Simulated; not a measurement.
**MgI2: one candidate structure**

Where does MgI2 go from the start given, Cu2Sb type (P4/nmm, No. 129)?

Method: DFT PBE, scalar-relativistic, plane waves, PAW.

## (1) The starting structure

The structure is tetragonal, space group P4/nmm (No. 129). Conventional cell: a = 5.058 Å, b = 5.058 Å, c = 7.717 Å, α = 90.00°, β = 90.00°, γ = 90.00°. Mg (site symmetry 4mm) is surrounded by 9 I at 3.32 to 3.58 Å. I (site symmetry -4m2) has 8 I at 3.28 to 3.58 Å and 4 Mg at 3.43 Å as nearest neighbours. I (site symmetry 4mm) is surrounded by 4 I at 3.28 Å and 5 Mg at 3.32 to 3.58 Å.

Coordinates:

```
CELL_PARAMETERS angstrom
5.05790 0.00000 0.00000
0.00000 5.05790 0.00000
0.00000 0.00000 7.71736
ATOMIC_POSITIONS crystal
Mg 0.00000 0.50000 0.70000
Mg 0.50000 0.00000 0.30000
I 0.00000 0.00000 0.00000
I 0.50000 0.50000 0.00000
I 0.00000 0.50000 0.27000
I 0.50000 0.00000 0.73000
```

## (2) Probe: one point at the start

Input file input.yaml:

```yaml
crystal:
  lattice:
    - [5.0579044747, 0.0, 0.0]
    - [0.0, 5.0579044747, 0.0]
    - [0.0, 0.0, 7.7173587564]
  atoms:
    - { symbol: Mg, position: [0.0, 0.5, 0.7] }
    - { symbol: Mg, position: [0.5, 0.0, 0.3] }
    - { symbol: I, position: [0.0, 0.0, 0.0] }
    - { symbol: I, position: [0.5, 0.5, 0.0] }
    - { symbol: I, position: [0.0, 0.5, 0.27] }
    - { symbol: I, position: [0.5, 0.0, 0.73] }
basis:
  ecutwfc: 420
kpoints:
  mp_grid: { grid: [4, 4, 4] }
hamiltonian:
  xc: pbe
scf:
  occupations: { method: gaussian, width: 0.1 }
  lower_state_search: "off"
output:
  forces: true
  stress: true
  eigenvalues: true
```

Launch:

```
dft run input.yaml --threads 1 --pin off --max-ram 2560MiB --backend cpu --events-out ev --progress --plain --runs-dir out
```

The program printed, shortened:

```text
[...]
SCF converged after 6 iterations
Free energy (F): -33899.213817 eV
[...]
E sigma→0 (E₀):  -33899.207364 eV
Entropy (-TS):   -0.012907 eV (-2.151 meV/atom)
Fermi energy:    7.098846 eV
[...]
--- Forces (eV/Å), atoms counted from 1 ---
  atom   1  Mg     0.00000000     0.00000000     0.52861550
  atom   2  Mg     0.00000000     0.00000000    -0.52861550
  atom   3  I      0.00000000     0.00000000    -0.00000000
  atom   4  I      0.00000000     0.00000000     0.00000000
  atom   5  I      0.00000000     0.00000000     3.35798698
  atom   6  I      0.00000000     0.00000000    -3.35798698
[...]
--- Stress (GPa, compression-positive) ---
        4.216752       0.000000       0.000000
        0.000000       4.216752       0.000000
        0.000000       0.000000      -0.054807
  P = ⅓ Tr σ = 2.7929 GPa (27.929 kbar)
--- Band table (eV; the first three rows and the last of 18) ---
[...]
```

Wall time 11 s (1 thread of Arm Neoverse V1, shared host); peak memory 0.46 GiB.

From the probe: pressure 2.8 GPa, largest force 3.36 eV/Å, gap on this mesh none (metal). With stress or forces this large, a rough relaxation on a coarse mesh goes ahead of the careful one.

## (3) A loose first relaxation

Changes to input.yaml since step 2:

```diff
@@ -15,3 +15,3 @@
 kpoints:
-  mp_grid: { grid: [4, 4, 4] }
+  mp_grid: { grid: [4, 4, 2] }
 hamiltonian:
@@ -25 +25,6 @@
   eigenvalues: true
+relax:
+  adjacent_minimum: "off"
+  f_tol: 0.04
+  max_steps: 70
+  cell: { stress_tol: 0.4 }
```

Launch:

```
dft run input.yaml --threads 1 --pin off --max-ram 2560MiB --backend cpu --events-out ev --progress --plain --runs-dir out
```

The program printed:

```text
Warning: RAYON_NUM_THREADS=1 ignored (pool sized by the plan → 1); use --threads N
Engine: dft, aarch64-unknown-linux-gnu
Pseudopotentials: kind: paw
Pseudopotential: Mg, paw, valence charge 10, recommended cutoff 420 eV (normal), Mg.paw
Pseudopotential: I, paw, valence charge 17, recommended cutoff 420 eV (normal), I.paw
Functional definition: PBE
  parameter kappa = 0.804
  parameter beta = 0.06672455060314922
  exchange = pbe_x(kappa = kappa, mu = beta*pi^2/3)
  correlation = pbe_c(beta = beta)
Crystal: 6 atoms, lattice volume = 197.429 Å³
Basis set: ecut = 420 eV, 3829 PW (Γ), exchange–correlation on 72×72×108 points (8 copies of the dense FFT grid, shifted against one another)
Bands: 53, of which v1, the nominal top of the filled ones, is band 44 counted from 1 (43 counted from 0)
Symmetry: 16 space group operations
Space group: P4/nmm (ITA 129), of the structure as read, at distance tolerance 5.8e-5 Å
k-points: 12 of 32
Non-local potential: Mg, projectors of the file, l = 0: 3, l = 1: 2, l = 2: 1
Non-local potential: I, projectors of the file, l = 0: 2, l = 1: 2, l = 2: 2, l = 3: 2
PAW form: soft (Blöchl's): semilocal exchange-correlation on the pseudo side does not see the compensation charge
PAW one-centre angular grid: Mg, 110 points (default); XC on 64 Gauss nodes
PAW one-centre angular grid: I, 590 points (default); XC on 64 Gauss nodes
Initial density: superposition of atomic densities (neutral atoms: chi_scale 0, normalization atom), corrected by the library's trained network
Initial wavefunctions: pseudopotential atomic-orbital guess
Functional: x = pbe(κ = 0.804, μ = 0.2195149727645171), c = pbe(β = 0.06672455060314922)
SCF iter   1: F=—  HF=-33899.189166 eV  |F-HF|=—  |Δ(HF+E_count)|=         —  Δρ=1.79e-3  dr2=1.13e-2  ethr=1.77e-3  ⟨swp⟩=10.2  Hψ=2929  notcnv=0  defer=7
preconditioner: auto → LDOS  [metal: Δε(μ)=0.014 eV  Ē_g=8.737 eV  σ=0.100 eV  W_gap=0.08  n_scr=36 (ndim 8)  ℏωp=14.9 eV  f_vac=0.055  D(μ)=2.80/eV (n_scr^D=14)  β→1.0]
SCF iter   2: F=—  HF=-33899.188690 eV  |F-HF|=—  |Δ(HF+E_count)|=   4.75e-4  Δρ=1.06e-3  dr2=3.16e-3  ethr=1.29e-5  ⟨swp⟩=2.0  Hψ=1302  notcnv=0  defer=13
SCF iter   3: F=—  HF=-33899.187897 eV  |F-HF|=—  |Δ(HF+E_count)|=   7.93e-4  Δρ=5.30e-4  dr2=9.15e-4  ethr=3.59e-6  ⟨swp⟩=2.0  Hψ=1125  notcnv=0  defer=13
SCF iter   4: F=—  HF=-33899.187648 eV  |F-HF|=—  |Δ(HF+E_count)|=   2.50e-4  Δρ=1.07e-4  dr2=4.05e-5  ethr=1.04e-6  ⟨swp⟩=2.0  Hψ=1121  notcnv=0  defer=13
SCF iter   5: F=—  HF=-33899.187675 eV  |F-HF|=—  |Δ(HF+E_count)|=   2.70e-5  Δρ=2.51e-5  dr2=3.20e-6  ethr=4.60e-8  ⟨swp⟩=2.0  Hψ=1125  notcnv=0  defer=13
SCF iter   6: F=—  HF=-33899.187674 eV  |F-HF|=—  |Δ(HF+E_count)|=   3.60e-7  Δρ=6.14e-6  dr2=1.77e-7  ethr=3.64e-9  ⟨swp⟩=2.0  Hψ=779  notcnv=0  defer=13
SCF iter   7: F=-33899.187674 eV  HF=-33899.187674 eV  |F-HF|=7.12e-9  |Δ(HF+E_count)|=   1.89e-8  Δρ=1.58e-6  dr2=9.61e-9  ethr=1.14e-10  ⟨swp⟩=12.8  Hψ=2867  notcnv=0
SCF 1 converged in 7 iterations: F = -33899.187674 eV  dr2 = 9.61e-9
relax step   1: F+E_penalty+E_count = -33899.18767440 eV  Δ(F+E_penalty+E_count) = +0.000e0 eV  max|allowed force component| = 3.332e0 eV/Å  Δτ_max = 0.0000 Å  P = +2.821 GPa  Ω = 197.429 Å³  (7 SCF iters, dr2 threshold 1.00e-7 eV, accepted)
Crystal: 6 atoms, lattice volume = 200.512 Å³
Basis set: ecut = 420 eV, 3921 PW (Γ), exchange–correlation on 72×72×108 points (8 copies of the dense FFT grid, shifted against one another)
Initial density: handed on by an earlier stage of this run
Initial wavefunctions: those handed on with the density
iter 1 solved again at ethr=2.28e-4 eV; its pass at ethr=3.10e-3 eV (dr2=2.00e-1 eV) is discarded
SCF iter   1: F=—  HF=-33900.506885 eV  |F-HF|=—  |Δ(HF+E_count)|=         —  Δρ=6.86e-3  dr2=2.02e-1  ethr=2.28e-4  ⟨swp⟩=1.4  Hψ=3356  notcnv=0
preconditioner: auto → LDOS  [metal: Δε(μ)=0.088 eV  Ē_g=8.828 eV  σ=0.100 eV  W_gap=0.46  n_scr=36 (ndim 8)  ℏωp=14.8 eV  f_vac=0.047  D(μ)=2.66/eV (n_scr^D=14)  β→1.0]
SCF iter   2: F=—  HF=-33900.499903 eV  |F-HF|=—  |Δ(HF+E_count)|=   6.98e-3  Δρ=3.71e-3  dr2=8.60e-2  ethr=2.28e-4  ⟨swp⟩=3.2  Hψ=1369  notcnv=0
SCF iter   3: F=—  HF=-33900.480541 eV  |F-HF|=—  |Δ(HF+E_count)|=   1.94e-2  Δρ=1.60e-3  dr2=1.08e-2  ethr=9.77e-5  ⟨swp⟩=2.9  Hψ=1299  notcnv=0  defer=3
SCF iter   4: F=—  HF=-33900.477777 eV  |F-HF|=—  |Δ(HF+E_count)|=   2.76e-3  Δρ=2.39e-4  dr2=3.48e-4  ethr=1.22e-5  ⟨swp⟩=2.0  Hψ=1131  notcnv=0  defer=3
SCF iter   5: F=—  HF=-33900.477747 eV  |F-HF|=—  |Δ(HF+E_count)|=   3.05e-5  Δρ=3.84e-5  dr2=4.76e-6  ethr=3.96e-7  ⟨swp⟩=2.0  Hψ=752  notcnv=0  defer=3
SCF iter   6: F=-33900.477747 eV  HF=-33900.477747 eV  |F-HF|=2.90e-8  |Δ(HF+E_count)|=   4.81e-7  Δρ=8.73e-6  dr2=9.34e-8  ethr=6.82e-10  ⟨swp⟩=10.5  Hψ=2915  notcnv=0
SCF 2 converged in 6 iterations: F = -33900.477747 eV  dr2 = 9.34e-8
relax step   2: F+E_penalty+E_count = -33900.47774747 eV  Δ(F+E_penalty+E_count) = -1.290e0 eV  max|allowed force component| = 2.670e0 eV/Å  Δτ_max = 0.1973 Å  P = +1.069 GPa  Ω = 200.512 Å³  energy of the carried Pulay correction = -2.747e-4 eV  (6 SCF iters, dr2 threshold 6.00e-7 eV, accepted)
Crystal: 6 atoms, lattice volume = 200.204 Å³
Basis set: ecut = 420 eV, 3905 PW (Γ), exchange–correlation on 72×72×108 points (8 copies of the dense FFT grid, shifted against one another)
iter 1 solved again at ethr=2.00e-4 eV; its pass at ethr=3.10e-3 eV (dr2=1.76e-1 eV) is discarded
SCF iter   1: F=—  HF=-33901.523261 eV  |F-HF|=—  |Δ(HF+E_count)|=         —  Δρ=6.95e-3  dr2=1.56e-1  ethr=2.00e-4  ⟨swp⟩=1.7  Hψ=3114  notcnv=0
preconditioner: auto → Resta (q_TF=auto, 2.379 Å⁻¹)  ε∞=3.8  [insulator: Δε(μ)=0.233 eV  Ē_g=8.924 eV  σ=0.100 eV  W_gap=0.90  n_scr=36 (ndim 8)  ℏωp=14.8 eV  f_vac=0.040  D(μ)=0.55/eV (n_scr^D=0)  ε∞_Penn≈3.8]
SCF iter   2: F=—  HF=-33901.496966 eV  |F-HF|=—  |Δ(HF+E_count)|=   2.63e-2  Δρ=3.49e-3  dr2=1.80e-2  ethr=1.78e-4  ⟨swp⟩=2.2  Hψ=817  notcnv=0
preconditioner: auto → LDOS  [metal: Δε(μ)=0.077 eV  Ē_g=8.879 eV  σ=0.100 eV  W_gap=0.41  n_scr=36 (ndim 8)  ℏωp=14.8 eV  f_vac=0.041  D(μ)=2.01/eV (n_scr^D=6)  β→1.0]
SCF iter   3: F=—  HF=-33901.497408 eV  |F-HF|=—  |Δ(HF+E_count)|=   4.42e-4  Δρ=6.88e-4  dr2=7.81e-4  ethr=2.05e-5  ⟨swp⟩=3.0  Hψ=1205  notcnv=0
SCF iter   4: F=—  HF=-33901.497499 eV  |F-HF|=—  |Δ(HF+E_count)|=   9.08e-5  Δρ=3.96e-4  dr2=5.47e-4  ethr=8.88e-7  ⟨swp⟩=2.3  Hψ=1164  notcnv=0
SCF iter   5: F=—  HF=-33901.497434 eV  |F-HF|=—  |Δ(HF+E_count)|=   6.50e-5  Δρ=7.05e-5  dr2=2.82e-5  ethr=6.22e-7  ⟨swp⟩=2.1  Hψ=1127  notcnv=0
SCF iter   6: F=—  HF=-33901.497432 eV  |F-HF|=—  |Δ(HF+E_count)|=   2.07e-6  Δρ=2.06e-5  dr2=1.24e-6  ethr=3.21e-8  ⟨swp⟩=2.1  Hψ=802  notcnv=0
SCF iter   7: F=-33901.497433 eV  HF=-33901.497433 eV  |F-HF|=6.42e-8  |Δ(HF+E_count)|=   1.01e-6  Δρ=5.31e-6  dr2=1.15e-7  ethr=6.82e-10  ⟨swp⟩=10.4  Hψ=2801  notcnv=0
SCF 3 converged in 7 iterations: F = -33901.497433 eV  dr2 = 1.15e-7
relax step   3: F+E_penalty+E_count = -33901.49743268 eV  Δ(F+E_penalty+E_count) = -1.020e0 eV  max|allowed force component| = 2.108e0 eV/Å  Δτ_max = 0.1950 Å  P = +0.585 GPa  Ω = 200.204 Å³  energy of the carried Pulay correction = -2.475e-4 eV  (7 SCF iters, dr2 threshold 6.00e-7 eV, accepted)
[... 12 lines left out ...]
relax step   4: F+E_penalty+E_count = -33902.42092931 eV  Δ(F+E_penalty+E_count) = -9.235e-1 eV  max|allowed force component| = 1.426e0 eV/Å  Δτ_max = 0.1949 Å  P = +0.564 GPa  Ω = 200.215 Å³  energy of the carried Pulay correction = -2.484e-4 eV  (7 SCF iters, dr2 threshold 6.00e-7 eV, accepted)
[... 10 lines left out ...]
relax step   5: F+E_penalty+E_count = -33903.22162405 eV  Δ(F+E_penalty+E_count) = -8.007e-1 eV  max|allowed force component| = 7.872e-1 eV/Å  Δτ_max = 0.1948 Å  P = +0.631 GPa  Ω = 200.914 Å³  energy of the carried Pulay correction = -3.102e-4 eV  (6 SCF iters, dr2 threshold 6.00e-7 eV, accepted)
[... 11 lines left out ...]
relax step   6: F+E_penalty+E_count = -33903.70982989 eV  Δ(F+E_penalty+E_count) = -4.882e-1 eV  max|allowed force component| = 4.662e-1 eV/Å  Δτ_max = 0.2000 Å  P = -0.274 GPa  Ω = 210.525 Å³  energy of the carried Pulay correction = -1.138e-3 eV  (6 SCF iters, dr2 threshold 6.00e-7 eV, accepted)
[... 11 lines left out ...]
relax step   7: F+E_penalty+E_count = -33903.91805252 eV  Δ(F+E_penalty+E_count) = -2.082e-1 eV  max|allowed force component| = 2.299e-1 eV/Å  Δτ_max = 0.2000 Å  P = -0.173 GPa  Ω = 213.367 Å³  energy of the carried Pulay correction = -1.376e-3 eV  (6 SCF iters, dr2 threshold 6.00e-7 eV, accepted)
[... 11 lines left out ...]
relax step   8: F+E_penalty+E_count = -33903.95940012 eV  Δ(F+E_penalty+E_count) = -4.135e-2 eV  max|allowed force component| = 2.130e-1 eV/Å  Δτ_max = 0.0965 Å  P = +0.205 GPa  Ω = 214.447 Å³  energy of the carried Pulay correction = -1.465e-3 eV  (6 SCF iters, dr2 threshold 6.00e-7 eV, accepted)
[... 10 lines left out ...]
relax step   9: F+E_penalty+E_count = -33903.96800050 eV  Δ(F+E_penalty+E_count) = -8.600e-3 eV  max|allowed force component| = 1.451e-2 eV/Å  Δτ_max = 0.0610 Å  P = +0.010 GPa  Ω = 215.492 Å³  energy of the carried Pulay correction = -1.551e-3 eV  (6 SCF iters, dr2 threshold 6.00e-7 eV, accepted)
Basis set: ecut = 420 eV, 4195 PW (Γ), exchange–correlation on 80×80×96 points (8 copies of the dense FFT grid, shifted against one another)
Initial wavefunctions: pseudopotential atomic-orbital guess (no wavefunctions were taken with the density)
iter 1 solved again at ethr=9.19e-7 eV; its pass at ethr=3.10e-3 eV (dr2=8.09e-4 eV) is discarded
SCF iter   1: F=—  HF=-33903.914479 eV  |F-HF|=—  |Δ(HF+E_count)|=         —  Δρ=1.51e-3  dr2=1.43e-4  ethr=9.19e-7  ⟨swp⟩=3.3  Hψ=4584  notcnv=0
preconditioner: auto → Resta (q_TF=auto, 2.350 Å⁻¹)  ε∞=3.3  [insulator: Δε(μ)=0.463 eV  Ē_g=9.377 eV  σ=0.100 eV  W_gap=1.00  n_scr=40 (ndim 8)  ℏωp=14.3 eV  f_vac=0.052  D(μ)=0.00/eV (n_scr^D=0)  ε∞_Penn≈3.3]
SCF iter   2: F=—  HF=-33903.960056 eV  |F-HF|=—  |Δ(HF+E_count)|=   4.56e-2  Δρ=7.64e-4  dr2=3.18e-5  ethr=1.63e-7  ⟨swp⟩=2.0  Hψ=829  notcnv=0
SCF iter   3: F=—  HF=-33903.976216 eV  |F-HF|=—  |Δ(HF+E_count)|=   1.62e-2  Δρ=1.15e-4  dr2=1.21e-6  ethr=3.61e-8  ⟨swp⟩=2.0  Hψ=838  notcnv=0
SCF iter   4: F=—  HF=-33903.976549 eV  |F-HF|=—  |Δ(HF+E_count)|=   3.33e-4  Δρ=5.50e-6  dr2=8.43e-8  ethr=1.38e-9  ⟨swp⟩=2.0  Hψ=1140  notcnv=0
SCF iter   5: F=—  HF=-33903.976549 eV  |F-HF|=—  |Δ(HF+E_count)|=   2.16e-7  Δρ=2.09e-6  dr2=1.80e-8  ethr=9.58e-11  ⟨swp⟩=2.0  Hψ=828  notcnv=0
SCF iter   6: F=-33903.976549 eV  HF=-33903.976549 eV  |F-HF|=1.53e-9  |Δ(HF+E_count)|=   3.71e-8  Δρ=5.19e-7  dr2=1.02e-9  ethr=4.36e-12  ⟨swp⟩=6.3  Hψ=2795  notcnv=0
SCF 10 converged in 6 iterations: F = -33903.976549 eV  dr2 = 1.02e-9
relax step  10: F+E_penalty+E_count = -33903.97654929 eV  Δ(F+E_penalty+E_count) = -8.549e-3 eV  max|allowed force component| = 1.453e-2 eV/Å  Δτ_max = 0.0000 Å  P = +0.109 GPa  Ω = 215.492 Å³  stress off target by 1.96e-1 GPa  SCF on the basis re-selected at this cell (its energy is not comparable with the rows above)  (6 SCF iters)
basis re-selected at this cell: Δ(F+E_penalty+E_count) = -8.549e-3 eV, ΔP = +0.099 GPa vs the last step (what re-selecting the basis moved, of the pressure what is left beyond the Pulay correction that the steps carried, after the strain that the cell walked since its last selection, with what the two solves' SCF thresholds leave and, on support functions, any second-order correction that the steps lacked; it is no measure of the basis error at this ecutwfc). The dense FFT grid was sized anew with the basis: this SCF ran on 40×40×48 points, the steps before it on 36×36×54, so part of this shift can come from that change (see relax.cell in the input reference). This SCF's stress stands 1.96e-1 GPa from its target on what of the cell is left free (relax.cell.stress_tol is 4.00e-1 GPa) and its largest allowed force component is 1.45e-2 eV/Å (relax.f_tol is 4.00e-2 eV/Å): within both
SCF converged after 6 iterations
Free energy (F): -33903.976549 eV
Harris-Foulkes:  -33903.976549 eV  (|F-HF|=1.53e-9)
Internal energy: -33903.976524 eV  (E = F + TS)
E sigma→0 (E₀):  -33903.976536 eV
Entropy (-TS):   -0.000026 eV (-0.004 meV/atom)
Fermi energy:    5.679490 eV
--- Per-component energies (eV) ---
  E_band       = -2291.792855
  E_kinetic    = 904.889737
  E_local      = -11469.502294  (includes V_loc(G=0)·N_el)
  E_nonlocal   = -170.866587
  E_hartree    = 5379.717154
  E_xc         = -568.540783
  E_vxc        = -587.001454  (∫ρ·V_xc dr)
  E_paw        = -19853.151367  (= ΣΔE_a)
  E_vpaw       = -1728.747555  (= ΣTr[D̂ρ^β])
  E_aug_tail   = -0.000034  (compensation charges beyond the density's cutoff)
  E_ewald      = -8126.522348
  E_smearing   = -0.000026  (= −TS)
  E_closure    = 0.000000  (closes the sum)
  Σ components = -33903.976549   (vs F -33903.976549, Δ=0.00e0)
--- Forces (eV/Å), atoms counted from 1 ---
  atom   1  Mg    -0.00000000     0.00000000     0.01453101
  atom   2  Mg     0.00000000     0.00000000    -0.01453101
  atom   3  I      0.00000000     0.00000000     0.00000000
  atom   4  I      0.00000000     0.00000000     0.00000000
  atom   5  I      0.00000000     0.00000000    -0.01238011
  atom   6  I      0.00000000     0.00000000     0.01238011
  max |Σ_I F_I| component: 0.00e0 eV/Å
--- Stress (GPa, compression-positive) ---
        0.195638      -0.000000       0.000000
       -0.000000       0.195638       0.000000
        0.000000       0.000000      -0.063851
  P = ⅓ Tr σ = 0.1091 GPa (1.091 kbar)
--- Band table (eV; the first three rows and the last of 12) ---
  k-point 0: bands = ["-71.4636", "-71.4636", "-39.9575", "-39.9568", "-39.9563", "-39.9539", "-39.9044", "-39.9044", "-39.9041", "-39.9041", "-39.8880", "-39.8871", "-38.3945", "-38.3943", "-38.3376", "-38.3376", "-38.3376", "-38.3376", "-38.2262", "-38.2262", "-38.2260", "-38.2260", "-38.2213", "-38.2207", "-38.2203", "-38.2200", "-38.1843", "-38.1841", "-7.9821", "-7.2161", "-6.1693", "-5.7731", "1.0116", "1.0116", "1.0839", "3.0844", "3.0915", "3.0915", "3.1844", "3.7761", "3.7761", "3.9684", "5.1807", "5.1807", "5.9019", "6.1817", "8.8988", "8.8988", "9.6278", "9.6744", "10.3099", "11.8043", "11.8043"]
  k-point 1: bands = ["-71.4636", "-71.4636", "-39.9575", "-39.9568", "-39.9563", "-39.9539", "-39.9044", "-39.9044", "-39.9041", "-39.9041", "-39.8880", "-39.8871", "-38.3946", "-38.3944", "-38.3376", "-38.3376", "-38.3376", "-38.3376", "-38.2261", "-38.2261", "-38.2261", "-38.2261", "-38.2213", "-38.2207", "-38.2203", "-38.2200", "-38.1841", "-38.1841", "-7.9503", "-7.2155", "-6.2549", "-5.7502", "1.0832", "1.0832", "1.9799", "2.4817", "2.8530", "3.0384", "3.1270", "3.1270", "3.4767", "3.4767", "5.1556", "5.1556", "6.9462", "7.2233", "9.7771", "9.8147", "10.4293", "10.4293", "10.7256", "11.1020", "11.1020"]
  k-point 2: bands = ["-71.4636", "-71.4636", "-39.9575", "-39.9569", "-39.9559", "-39.9543", "-39.9044", "-39.9044", "-39.9042", "-39.9041", "-39.8879", "-39.8873", "-38.3945", "-38.3943", "-38.3376", "-38.3376", "-38.3376", "-38.3376", "-38.2261", "-38.2261", "-38.2261", "-38.2261", "-38.2211", "-38.2206", "-38.2204", "-38.2202", "-38.1843", "-38.1842", "-7.8718", "-7.3269", "-6.1179", "-5.8422", "1.0350", "1.2335", "1.3738", "2.4053", "2.6565", "2.6621", "3.2789", "3.7409", "3.9490", "3.9583", "4.7950", "4.9343", "6.5914", "7.3425", "9.0543", "9.3937", "10.3521", "10.5390", "10.7871", "10.8261", "11.7696"]
  k-point 11: bands = ["-71.4636", "-71.4636", "-39.9572", "-39.9572", "-39.9551", "-39.9551", "-39.9044", "-39.9044", "-39.9040", "-39.9040", "-39.8875", "-39.8875", "-38.3945", "-38.3945", "-38.3376", "-38.3376", "-38.3376", "-38.3376", "-38.2262", "-38.2262", "-38.2260", "-38.2260", "-38.2206", "-38.2206", "-38.2205", "-38.2205", "-38.1841", "-38.1841", "-7.5521", "-7.5521", "-5.9949", "-5.9949", "0.0376", "0.0376", "1.9275", "1.9275", "3.4992", "3.4992", "3.5917", "3.5917", "4.0894", "4.0894", "5.3131", "5.3131", "7.8309", "7.8309", "8.7859", "8.7859", "10.6299", "10.6299", "11.0576", "11.0576", "11.2421"]
--- Relaxed structure (9 steps of the walk, 9 accepted, 1 SCFs on fresh bases) ---
  F+E_penalty+E_count = -33903.97654929 eV   max|allowed force component| = 1.453e-2 eV/Å   (the final SCF, on the basis selected at the relaxed cell)
  cell:  # Å, volume = 215.4920 Å³
    - [5.641651336287253, -1.840208991948017e-33, 0.0]
    - [-1.840208991948017e-33, 5.641651336287253, 0.0]
    - [0.0, 0.0, 6.770466733204435]
  atoms:
    - { symbol: Mg, position: [2.3116787860791856e-36, 0.5, 0.8163298082910259] }
    - { symbol: Mg, position: [0.5, -9.335029950488442e-38, 0.1836701917089743] }
    - { symbol: I, position: [-2.1319504086092304e-36, -5.558409949771521e-37, -2.9970935752048625e-19] }
    - { symbol: I, position: [0.5, 0.5, -2.9970935752048625e-19] }
    - { symbol: I, position: [1.2147159304866404e-36, 0.5, 0.42903096210436004] }
    - { symbol: I, position: [0.5, 2.692052205638287e-37, 0.5709690378956402] }
```

Wall time 98 s (1 thread of Arm Neoverse V1, shared host); peak memory 0.46 GiB.

The steps of the relaxation:

| step | E - E(step 1) (eV/cell) | largest force component (eV/Å) | pressure (GPa) | volume (Å³) |
| --- | --- | --- | --- | --- |
| 1 | 0.0000 | 3.3323 | 2.82 | 197.43 |
| 2 | -1.2901 | 2.6705 | 1.07 | 200.51 |
| 3 | -2.3098 | 2.1084 | 0.58 | 200.20 |
| 4 | -3.2333 | 1.4257 | 0.56 | 200.21 |
| 5 | -4.0339 | 0.7872 | 0.63 | 200.91 |
| 6 | -4.5222 | 0.4662 | -0.27 | 210.53 |
| 7 | -4.7304 | 0.2299 | -0.17 | 213.37 |
| 8 | -4.7717 | 0.2130 | 0.20 | 214.45 |
| 9 | -4.7803 | 0.0145 | 0.01 | 215.49 |
| 10 | -4.7889 | 0.0145 | 0.11 | 215.49 |

Step 1 is the start. Step 10 repeats the geometry before it on a plane-wave basis chosen anew for that cell, so its energy need not be comparable with the rows above.

|  | before | after | change |
| --- | --- | --- | --- |
| a (Å) | 5.058 | 5.642 | +11.5 % |
| b (Å) | 5.058 | 5.642 | +11.5 % |
| c (Å) | 7.717 | 6.770 | -12.3 % |
| volume (Å³/atom) | 32.90 | 35.92 | +9.1 % |
| shortest distance (Å) | 3.277 | 2.622 | -20.0 % |
| space group (0.01 Å) | P4/nmm | P4/nmm | same |

Forces and stress were held to the start's 16 operations: a distortion of lower symmetry was not tested.

(Continued in part 2 of 3.)
